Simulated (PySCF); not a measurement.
# ClFH4OSi2: NMR shifts at several levels of theory

Aim: compute the NMR shifts of ClFH4OSi2 (`F[SiH2]O[SiH2]Cl`) at several levels, and see how far they spread and what each costs.

The runs use PySCF 2.14.0, with density-fitted response routines of our own; the level of theory stands in each step. All values are computed, except where a source is named. Atoms are numbered from 0 throughout.

### Step 1. The molecule as given

9 atoms, charge 0, multiplicity 1; geometry from: GFN2-xTB. The atoms were then displaced at random by about 0.01 Å, so the start is not that level's minimum.

Bonds of the start (Å): F0–Si1 1.58, Si1–O2 1.60, O2–Si3 1.67, Si3–Cl4 1.99, Si1–H5 1.44, Si1–H6 1.45, Si3–H7 1.45, Si3–H8 1.43.

### Step 2. Optimising the geometry at PBE0-D3(BJ)/def2-SVP

Job settings and geometry (Å):

```
{"job": {"xc": "PBE0", "basis": "def2-SVP", "d3": "d3bj", "grid": 1, "shake": 0.01, "kind": "geom"}, "charge": 0, "multiplicity": 1}
F     -1.597000     1.755850    -0.578330
Si    -1.587470     0.260830    -0.064160
O     -0.073850    -0.224580    -0.222100
Si     1.586170    -0.317020    -0.054250
Cl     1.943250    -0.973360     1.789260
H     -2.353350    -0.526540    -0.998070
H     -1.944250     0.306690     1.337890
H      2.133270     1.013990    -0.234280
H      1.951030    -1.313040    -1.009680
```

Started as:

```console
$ OMP_NUM_THREADS=1 python probes_run.py task.json out
```

The driver reads the jobs from task.json and runs them one after another.

The program printed:

```text
step   0  E = -1215.80146505  max force = 0.042266
step   1  E = -1215.81223402  max force = 0.006728
step   2  E = -1215.81249461  max force = 0.003685
step   3  E = -1215.81256522  max force = 0.001202
step   4  E = -1215.81260901  max force = 0.002073
step   5  E = -1215.81268361  max force = 0.004272
step   6  E = -1215.81273827  max force = 0.002491
step   7  E = -1215.81282295  max force = 0.001164
step   8  E = -1215.81288676  max force = 0.002278
step   9  E = -1215.81280923  max force = 0.008590
step  10  E = -1215.81317491  max force = 0.004201
step  11  E = -1215.81325255  max force = 0.002723
step  12  E = -1215.81327778  max force = 0.000612
step  13  E = -1215.81328268  max force = 0.000449
optimisation converged
```

Wall time 43 s (1 thread of Arm Neoverse V2, shared host); peak memory 0.43 GiB.

The steps of the relaxation: (the energy doesn't fall at every step)

```csv
step,energy from step 0 (eV),largest force component (eV/Å)
0,0.0000,2.1734
1,-0.2930,0.3460
2,-0.3001,0.1895
3,-0.3021,0.0618
4,-0.3032,0.1066
5,-0.3053,0.2197
6,-0.3068,0.1281
7,-0.3091,0.0599
8,-0.3108,0.1171
9,-0.3087,0.4417
10,-0.3186,0.2160
11,-0.3208,0.1400
12,-0.3214,0.0315
13,-0.3216,0.0231
```

Distances of close pairs at the start and the end, largest changes first:

```csv
bond,before (Å),after (Å),change (Å)
Si3–Cl4,1.989,2.064,+0.074
Si3–H8,1.428,1.482,+0.055
Si1–O2,1.597,1.647,+0.050
Si1–H5,1.442,1.481,+0.039
F0–Si1,1.581,1.619,+0.038
Si1–H6,1.447,1.483,+0.035
Si3–H7,1.450,1.484,+0.034
O2–Si3,1.671,1.649,-0.022
```

The end geometry stands in the next job.

```csv
at the end point,value
point group (found at 0.08 Å tolerance),C1
"rotational constants (GHz, main isotopes)","4.650, 1.179, 1.081"
dipole moment (D),1.36
```

### Step 3. NMR shieldings: HF/pcSseg-2

Job settings and geometry (Å):

```
{"job": {"kind": "nmr", "xc": "HF", "basis": "pcSseg-2", "pop": false}, "charge": 0, "multiplicity": 1}
F     -1.517139     1.835100     0.053384
Si    -1.568938     0.217627     0.024585
O     -0.096690    -0.352621    -0.443997
Si     1.537135    -0.314319    -0.222506
Cl     1.952123    -0.431131     1.795543
H     -2.563006    -0.195949    -0.992224
H     -1.889086    -0.247193     1.395748
H      2.097610     0.961010    -0.734042
H      2.122799    -1.499207    -0.893186
```

With the program's defaults for keys left out, this is: GIAO HF/pcSseg-2 NMR shielding, non-relativistic, gas phase.

The program printed:

```text
final grid: 79904 points
cycle   1  E = -1214.2279498938  dE =  1.825e-01  |g| = 7.346e-01  |ddm| = 2.232e+00
cycle   2  E = -1214.3159048425  dE = -8.795e-02  |g| = 4.430e-01  |ddm| = 5.892e-01
cycle   3  E = -1214.3462589281  dE = -3.035e-02  |g| = 5.778e-02  |ddm| = 2.000e-01
cycle   4  E = -1214.3473406229  dE = -1.082e-03  |g| = 1.707e-02  |ddm| = 7.209e-02
cycle   5  E = -1214.3474181824  dE = -7.756e-05  |g| = 4.483e-03  |ddm| = 1.575e-02
cycle   6  E = -1214.3474246156  dE = -6.433e-06  |g| = 1.449e-03  |ddm| = 5.032e-03
cycle   7  E = -1214.3474254120  dE = -7.964e-07  |g| = 5.575e-04  |ddm| = 1.717e-03
cycle   8  E = -1214.3474255587  dE = -1.466e-07  |g| = 1.468e-04  |ddm| = 8.413e-04
cycle   9  E = -1214.3474255719  dE = -1.319e-08  |g| = 3.132e-05  |ddm| = 2.973e-04
cycle  10  E = -1214.3474255724  dE = -5.816e-10  |g| = 7.425e-06  |ddm| = 5.940e-05
converged SCF energy = -1214.3474255724

GIAO shielding tensors (ppm)
atom      isotropic    diamagn.    paramagn.     s11        s22        s33       span
  0 F      363.842     469.181    -105.339    301.337    378.156    412.033    110.697
  1 Si     428.610     872.006    -443.396    410.968    423.546    451.317     40.349
  2 O      263.055     399.408    -136.353    253.081    261.826    274.259     21.178
  3 Si     415.577     872.038    -456.462    404.477    413.087    429.166     24.689
  4 Cl     949.153    1148.311    -199.158    816.604    982.644   1048.211    231.607
  5 H       27.194      28.301      -1.107     23.818     24.914     32.850      9.032
  6 H       27.087      29.013      -1.927     23.703     25.830     31.727      8.024
  7 H       26.672      28.359      -1.687     23.116     24.961     31.938      8.822
  8 H       26.770      27.847      -1.077     22.893     25.010     32.409      9.517
```

It took 13 s on 1 thread of Arm Neoverse V2, shared host; peak memory 0.96 GiB.

The references, computed at this level on geometries of the same kind, shield at (ppm): 1H TMS 31.68, 29Si TMS 383.0, 19F CFCl3 245.3, 17O H2O 326.3, 35Cl HCl 945. Their shielding less the atom's gives the shift. The references are single molecules in the gas phase, so shifts against H2O, NH3, PH3, H3PO4 or CFCl3 are not on the usual liquid scales and can be off by tens of ppm. Atoms listed in one row are averaged.

```csv
atoms,environment,σ (ppm),δ (ppm)
"H7, H8","hydrogen on a silicon bonded to Cl, O",26.72,4.96
"H5, H6","hydrogen on a silicon bonded to F, O",27.14,4.54
F0,fluorine bonded to Si,363.8,-118.6
Si3,"silicon bonded to Cl, O, 2 H",415.6,-32.6
Si1,"silicon bonded to F, O, 2 H",428.6,-45.7
O2,oxygen bonded to 2 Si,263.1,63.3
Cl4,chlorine bonded to Si,949,-4
```

### Step 4. NMR shieldings: LDA/pcSseg-2

Same as in step 3 but for these lines:

```diff
@@ -1,2 +1,2 @@
-{"job": {"kind": "nmr", "xc": "HF", "basis": "pcSseg-2", "pop": false}, "charge": 0, "multiplicity": 1}
+{"job": {"kind": "nmr", "xc": "LDA", "basis": "pcSseg-2", "pop": false}, "charge": 0, "multiplicity": 1}
 F     -1.517139     1.835100     0.053384
```

With the program's defaults for keys left out, this is: GIAO LDA/pcSseg-2 NMR shielding, non-relativistic, gas phase.

The program printed:

```text
coarse grid: 9528 points
cycle   1  E = -1211.8667733669  dE =  3.904e-01  |g| = 1.032e+00  |ddm| = 2.368e+00
cycle   2  E = -1210.9956815012  dE =  8.711e-01  |g| = 2.366e+00  |ddm| = 1.784e+00
cycle   3  E = -1212.0249384189  dE = -1.029e+00  |g| = 2.529e-01  |ddm| = 1.448e+00
cycle   4  E = -1212.0340652357  dE = -9.127e-03  |g| = 1.704e-01  |ddm| = 2.802e-01
cycle   5  E = -1212.0388419416  dE = -4.777e-03  |g| = 4.579e-02  |ddm| = 1.088e-01
cycle   6  E = -1212.0391203803  dE = -2.784e-04  |g| = 1.571e-02  |ddm| = 3.145e-02
cycle   7  E = -1212.0391629370  dE = -4.256e-05  |g| = 3.693e-03  |ddm| = 1.398e-02
cycle   8  E = -1212.0391661878  dE = -3.251e-06  |g| = 8.622e-04  |ddm| = 3.783e-03
final grid: 79904 points
cycle   9  E = -1212.0265375182  dE = -2.227e-05  |g| = 2.566e-03  |ddm| = 1.679e-02
cycle  10  E = -1212.0265361395  dE =  1.379e-06  |g| = 3.656e-03  |ddm| = 3.139e-03
cycle  11  E = -1212.0265381464  dE = -2.007e-06  |g| = 9.662e-04  |ddm| = 2.298e-03
cycle  12  E = -1212.0265382632  dE = -1.168e-07  |g| = 2.017e-04  |ddm| = 4.781e-04
cycle  13  E = -1212.0265382720  dE = -8.770e-09  |g| = 4.594e-05  |ddm| = 1.962e-04
cycle  14  E = -1212.0265382724  dE = -3.722e-10  |g| = 2.224e-05  |ddm| = 4.847e-05
converged SCF energy = -1212.0265382724

GIAO shielding tensors (ppm)
atom      isotropic    diamagn.    paramagn.     s11        s22        s33       span
  0 F      310.561     467.391    -156.830    221.783    322.788    387.111    165.329
  1 Si     327.579     876.775    -549.195    305.160    333.562    344.016     38.856
  2 O      206.758     395.919    -189.161    181.931    204.880    233.465     51.534
  3 Si     318.119     876.869    -558.751    292.956    316.091    345.309     52.353
  4 Cl     845.910    1148.211    -302.300    653.688    904.713    979.330    325.643
  5 H       25.232      27.387      -2.155     22.024     23.101     30.573      8.550
  6 H       25.036      28.140      -3.105     21.793     23.871     29.443      7.651
  7 H       24.546      27.429      -2.884     21.028     23.070     29.538      8.510
  8 H       24.709      26.891      -2.182     20.949     23.154     30.023      9.074
```

It took 22 s on 1 thread of Arm Neoverse V2, shared host; peak memory 0.89 GiB.

In short: δ F0 -172.3, Si3 -15.1, Si1 -24.5, O2 127.6, H7 6.14, H5 5.64 ppm (means over like atoms).

### Step 5. NMR shieldings: PBE/pcSseg-2

Same as in step 4 but for these lines:

```diff
@@ -1,2 +1,2 @@
-{"job": {"kind": "nmr", "xc": "LDA", "basis": "pcSseg-2", "pop": false}, "charge": 0, "multiplicity": 1}
+{"job": {"kind": "nmr", "xc": "PBE", "basis": "pcSseg-2", "pop": false}, "charge": 0, "multiplicity": 1}
 F     -1.517139     1.835100     0.053384
```

Method: GIAO PBE/pcSseg-2 NMR shielding, non-relativistic, gas phase.

The program printed:

```text
coarse grid: 9528 points
cycle   1  E = -1216.1454902084  dE =  3.997e-01  |g| = 1.045e+00  |ddm| = 2.387e+00
cycle   2  E = -1215.3133160072  dE =  8.322e-01  |g| = 2.328e+00  |ddm| = 1.792e+00
cycle   3  E = -1216.3108851054  dE = -9.976e-01  |g| = 2.402e-01  |ddm| = 1.449e+00
cycle   4  E = -1216.3196534495  dE = -8.768e-03  |g| = 1.596e-01  |ddm| = 2.740e-01
cycle   5  E = -1216.3239733126  dE = -4.320e-03  |g| = 4.477e-02  |ddm| = 1.048e-01
cycle   6  E = -1216.3242620554  dE = -2.887e-04  |g| = 1.343e-02  |ddm| = 3.037e-02
cycle   7  E = -1216.3242944004  dE = -3.235e-05  |g| = 3.485e-03  |ddm| = 1.250e-02
cycle   8  E = -1216.3242973316  dE = -2.931e-06  |g| = 7.201e-04  |ddm| = 3.501e-03
final grid: 79904 points
cycle   9  E = -1216.3323541988  dE = -5.519e-05  |g| = 9.591e-03  |ddm| = 2.191e-02
cycle  10  E = -1216.3323041920  dE =  5.001e-05  |g| = 1.901e-02  |ddm| = 1.219e-02
cycle  11  E = -1216.3323656141  dE = -6.142e-05  |g| = 2.333e-03  |ddm| = 9.458e-03
cycle  12  E = -1216.3323665007  dE = -8.865e-07  |g| = 5.194e-04  |ddm| = 1.571e-03
cycle  13  E = -1216.3323665543  dE = -5.368e-08  |g| = 1.454e-04  |ddm| = 4.231e-04
cycle  14  E = -1216.3323665572  dE = -2.907e-09  |g| = 4.256e-05  |ddm| = 9.436e-05
cycle  15  E = -1216.3323665576  dE = -3.233e-10  |g| = 9.356e-06  |ddm| = 3.062e-05
converged SCF energy = -1216.3323665576

GIAO shielding tensors (ppm)
atom      isotropic    diamagn.    paramagn.     s11        s22        s33       span
  0 F      316.426     468.237    -151.811    232.086    331.608    385.585    153.498
  1 Si     356.285     876.341    -520.057    338.253    359.861    370.740     32.487
  2 O      214.836     396.487    -181.651    197.020    210.905    236.584     39.564
  3 Si     345.662     876.420    -530.758    320.952    344.546    371.489     50.538
  4 Cl     864.193    1148.546    -284.353    687.120    914.991    990.467    303.348
  5 H       25.903      27.998      -2.094     22.668     23.754     31.288      8.620
  6 H       25.707      28.829      -3.122     22.446     24.511     30.164      7.718
  7 H       25.228      28.125      -2.897     21.689     23.725     30.269      8.579
  8 H       25.394      27.508      -2.114     21.620     23.804     30.759      9.139
```

It took 26 s on 1 thread of Arm Neoverse V2, shared host; peak memory 0.9 GiB.

This run: δ F0 -173.5, Si3 -22.2, Si1 -32.9, O2 113.0, H7 5.87, H5 5.37 ppm (means over like atoms).

### Step 6. Nuclear shieldings: BLYP/pcSseg-2

Same as in step 5 but for these lines:

```diff
@@ -1,2 +1,2 @@
-{"job": {"kind": "nmr", "xc": "PBE", "basis": "pcSseg-2", "pop": false}, "charge": 0, "multiplicity": 1}
+{"job": {"kind": "nmr", "xc": "BLYP", "basis": "pcSseg-2", "pop": false}, "charge": 0, "multiplicity": 1}
 F     -1.517139     1.835100     0.053384
```

With the program's defaults for keys left out, this is: GIAO BLYP/pcSseg-2 NMR shielding, non-relativistic, gas phase.

The program printed:

```text
coarse grid: 9528 points
cycle   1  E = -1216.7695199468  dE =  4.117e-01  |g| = 1.133e+00  |ddm| = 2.376e+00
cycle   2  E = -1215.7502202000  dE =  1.019e+00  |g| = 2.557e+00  |ddm| = 1.971e+00
cycle   3  E = -1216.9603430567  dE = -1.210e+00  |g| = 2.696e-01  |ddm| = 1.623e+00
cycle   4  E = -1216.9711010465  dE = -1.076e-02  |g| = 1.867e-01  |ddm| = 3.153e-01
cycle   5  E = -1216.9770004608  dE = -5.899e-03  |g| = 5.218e-02  |ddm| = 1.222e-01
cycle   6  E = -1216.9773882894  dE = -3.878e-04  |g| = 1.630e-02  |ddm| = 3.512e-02
cycle   7  E = -1216.9774353927  dE = -4.710e-05  |g| = 3.956e-03  |ddm| = 1.436e-02
cycle   8  E = -1216.9774391060  dE = -3.713e-06  |g| = 8.362e-04  |ddm| = 4.040e-03
final grid: 79904 points
cycle   9  E = -1216.9796771621  dE = -3.302e-05  |g| = 4.495e-03  |ddm| = 1.877e-02
cycle  10  E = -1216.9796708399  dE =  6.322e-06  |g| = 7.252e-03  |ddm| = 7.591e-03
cycle  11  E = -1216.9796802506  dE = -9.411e-06  |g| = 1.284e-03  |ddm| = 4.721e-03
cycle  12  E = -1216.9796804596  dE = -2.090e-07  |g| = 6.278e-04  |ddm| = 1.029e-03
cycle  13  E = -1216.9796805381  dE = -7.849e-08  |g| = 1.173e-04  |ddm| = 5.025e-04
cycle  14  E = -1216.9796805403  dE = -2.139e-09  |g| = 5.038e-05  |ddm| = 9.037e-05
cycle  15  E = -1216.9796805406  dE = -3.467e-10  |g| = 1.087e-05  |ddm| = 3.019e-05
converged SCF energy = -1216.9796805406

GIAO shielding tensors (ppm)
atom      isotropic    diamagn.    paramagn.     s11        s22        s33       span
  0 F      317.168     469.025    -151.857    234.715    333.010    383.779    149.064
  1 Si     353.004     875.759    -522.755    335.514    357.062    366.436     30.922
  2 O      211.947     396.937    -184.990    198.659    205.882    231.300     32.640
  3 Si     339.417     875.868    -536.451    315.092    339.940    363.218     48.127
  4 Cl     857.084    1148.903    -291.820    678.418    904.340    988.493    310.076
  5 H       26.223      28.215      -1.992     22.987     24.074     31.606      8.619
  6 H       26.018      28.984      -2.966     22.763     24.828     30.464      7.701
  7 H       25.544      28.294      -2.750     22.001     24.045     30.585      8.583
  8 H       25.715      27.720      -2.006     21.933     24.129     31.082      9.148
```

It took 26 s on 1 thread of Arm Neoverse V2, shared host; peak memory 0.87 GiB.

Key values: δ F0 -174.0, Si3 -29.8, Si1 -43.3, O2 113.2, H7 5.75, H5 5.26 ppm (means over like atoms).

### Step 7. NMR shieldings: BP86/pcSseg-2

Same as in step 6 but for these lines:

```diff
@@ -1,2 +1,2 @@
-{"job": {"kind": "nmr", "xc": "BLYP", "basis": "pcSseg-2", "pop": false}, "charge": 0, "multiplicity": 1}
+{"job": {"kind": "nmr", "xc": "BP86", "basis": "pcSseg-2", "pop": false}, "charge": 0, "multiplicity": 1}
 F     -1.517139     1.835100     0.053384
```

With the program's defaults for keys left out, this is: GIAO BP86/pcSseg-2 NMR shielding, non-relativistic, gas phase.

The program printed:

```text
coarse grid: 9528 points
cycle   1  E = -1216.9087500293  dE =  3.996e-01  |g| = 1.056e+00  |ddm| = 2.377e+00
cycle   2  E = -1216.0808504506  dE =  8.279e-01  |g| = 2.333e+00  |ddm| = 1.745e+00
cycle   3  E = -1217.0779685111  dE = -9.971e-01  |g| = 2.380e-01  |ddm| = 1.401e+00
cycle   4  E = -1217.0866421683  dE = -8.674e-03  |g| = 1.580e-01  |ddm| = 2.713e-01
cycle   5  E = -1217.0908745857  dE = -4.232e-03  |g| = 4.401e-02  |ddm| = 1.032e-01
cycle   6  E = -1217.0911512228  dE = -2.766e-04  |g| = 1.320e-02  |ddm| = 2.897e-02
cycle   7  E = -1217.0911820774  dE = -3.085e-05  |g| = 3.587e-03  |ddm| = 1.214e-02
cycle   8  E = -1217.0911850759  dE = -2.998e-06  |g| = 7.783e-04  |ddm| = 3.567e-03
final grid: 79904 points
cycle   9  E = -1217.0975206812  dE = -4.020e-05  |g| = 8.643e-03  |ddm| = 1.855e-02
cycle  10  E = -1217.0974915375  dE =  2.914e-05  |g| = 1.514e-02  |ddm| = 1.042e-02
cycle  11  E = -1217.0975275621  dE = -3.602e-05  |g| = 2.922e-03  |ddm| = 8.188e-03
cycle  12  E = -1217.0975288627  dE = -1.301e-06  |g| = 6.870e-04  |ddm| = 1.578e-03
cycle  13  E = -1217.0975289487  dE = -8.598e-08  |g| = 1.614e-04  |ddm| = 4.648e-04
cycle  14  E = -1217.0975289527  dE = -4.019e-09  |g| = 3.938e-05  |ddm| = 1.175e-04
cycle  15  E = -1217.0975289530  dE = -2.874e-10  |g| = 1.063e-05  |ddm| = 3.473e-05
converged SCF energy = -1217.0975289530

GIAO shielding tensors (ppm)
atom      isotropic    diamagn.    paramagn.     s11        s22        s33       span
  0 F      317.302     467.977    -150.675    233.357    333.016    385.534    152.177
  1 Si     356.451     876.368    -519.917    338.871    360.170    370.313     31.442
  2 O      216.048     396.640    -180.592    199.255    212.142    236.748     37.493
  3 Si     345.123     876.447    -531.324    320.598    344.306    370.464     49.866
  4 Cl     864.579    1148.683    -284.104    686.912    915.894    990.931    304.019
  5 H       25.978      28.041      -2.062     22.739     23.833     31.362      8.623
  6 H       25.781      28.842      -3.061     22.515     24.586     30.242      7.726
  7 H       25.301      28.131      -2.829     21.758     23.798     30.348      8.589
  8 H       25.468      27.537      -2.069     21.688     23.880     30.836      9.148
```

Wall time 26 s (1 thread of Arm Neoverse V2, shared host); peak memory 0.9 GiB.

This run: δ F0 -173.4, Si3 -23.1, Si1 -34.4, O2 110.0, H7 5.85, H5 5.35 ppm (means over like atoms).

### Step 8. NMR shieldings: OPBE/pcSseg-2

Same as in step 7 but for these lines:

```diff
@@ -1,2 +1,2 @@
-{"job": {"kind": "nmr", "xc": "BP86", "basis": "pcSseg-2", "pop": false}, "charge": 0, "multiplicity": 1}
+{"job": {"kind": "nmr", "xc": "OPBE", "basis": "pcSseg-2", "pop": false}, "charge": 0, "multiplicity": 1}
 F     -1.517139     1.835100     0.053384
```

With the program's defaults for keys left out, this is: GIAO OPBE/pcSseg-2 NMR shielding, non-relativistic, gas phase.

The program printed:

```text
coarse grid: 9528 points
cycle   1  E = -1216.6018464570  dE =  3.714e-01  |g| = 9.831e-01  |ddm| = 2.438e+00
cycle   2  E = -1215.9798741907  dE =  6.220e-01  |g| = 2.055e+00  |ddm| = 1.670e+00
cycle   3  E = -1216.7585053964  dE = -7.786e-01  |g| = 1.852e-01  |ddm| = 1.291e+00
cycle   4  E = -1216.7639459728  dE = -5.441e-03  |g| = 1.222e-01  |ddm| = 2.265e-01
cycle   5  E = -1216.7666806030  dE = -2.735e-03  |g| = 3.514e-02  |ddm| = 8.692e-02
cycle   6  E = -1216.7668724391  dE = -1.918e-04  |g| = 9.452e-03  |ddm| = 2.339e-02
cycle   7  E = -1216.7668880847  dE = -1.565e-05  |g| = 3.184e-03  |ddm| = 9.241e-03
cycle   8  E = -1216.7668905308  dE = -2.446e-06  |g| = 6.660e-04  |ddm| = 3.253e-03
final grid: 79904 points
cycle   9  E = -1216.7748676024  dE = -1.868e-04  |g| = 3.378e-02  |ddm| = 5.170e-02
cycle  10  E = -1216.7744394153  dE =  4.282e-04  |g| = 5.777e-02  |ddm| = 4.668e-02
cycle  11  E = -1216.7750043413  dE = -5.649e-04  |g| = 9.612e-03  |ddm| = 3.365e-02
cycle  12  E = -1216.7750188848  dE = -1.454e-05  |g| = 2.197e-03  |ddm| = 5.666e-03
cycle  13  E = -1216.7750198683  dE = -9.835e-07  |g| = 4.785e-04  |ddm| = 1.718e-03
cycle  14  E = -1216.7750199084  dE = -4.006e-08  |g| = 1.197e-04  |ddm| = 3.722e-04
cycle  15  E = -1216.7750199107  dE = -2.339e-09  |g| = 4.898e-05  |ddm| = 1.171e-04
cycle  16  E = -1216.7750199112  dE = -5.416e-10  |g| = 1.032e-05  |ddm| = 4.839e-05
converged SCF energy = -1216.7750199112

GIAO shielding tensors (ppm)
atom      isotropic    diamagn.    paramagn.     s11        s22        s33       span
  0 F      327.058     468.473    -141.415    247.002    342.861    391.312    144.310
  1 Si     383.402     876.960    -493.558    366.972    386.999    396.234     29.262
  2 O      230.936     396.510    -165.573    215.510    227.512    249.787     34.276
  3 Si     374.593     876.972    -502.379    352.394    371.718    399.668     47.274
  4 Cl     890.144    1149.061    -258.917    728.280    934.494   1007.657    279.377
  5 H       26.039      28.159      -2.119     22.807     23.879     31.432      8.625
  6 H       25.864      29.190      -3.327     22.602     24.651     30.338      7.737
  7 H       25.381      28.472      -3.091     21.859     23.850     30.433      8.574
  8 H       25.538      27.682      -2.144     21.785     23.915     30.913      9.128
```

It took 28 s on 1 thread of Arm Neoverse V2, shared host; peak memory 0.93 GiB.

In short: δ F0 -171.9, Si3 -19.0, Si1 -27.8, O2 98.3, H7 5.74, H5 5.25 ppm (means over like atoms).

(Continued in part 2 of 2.)
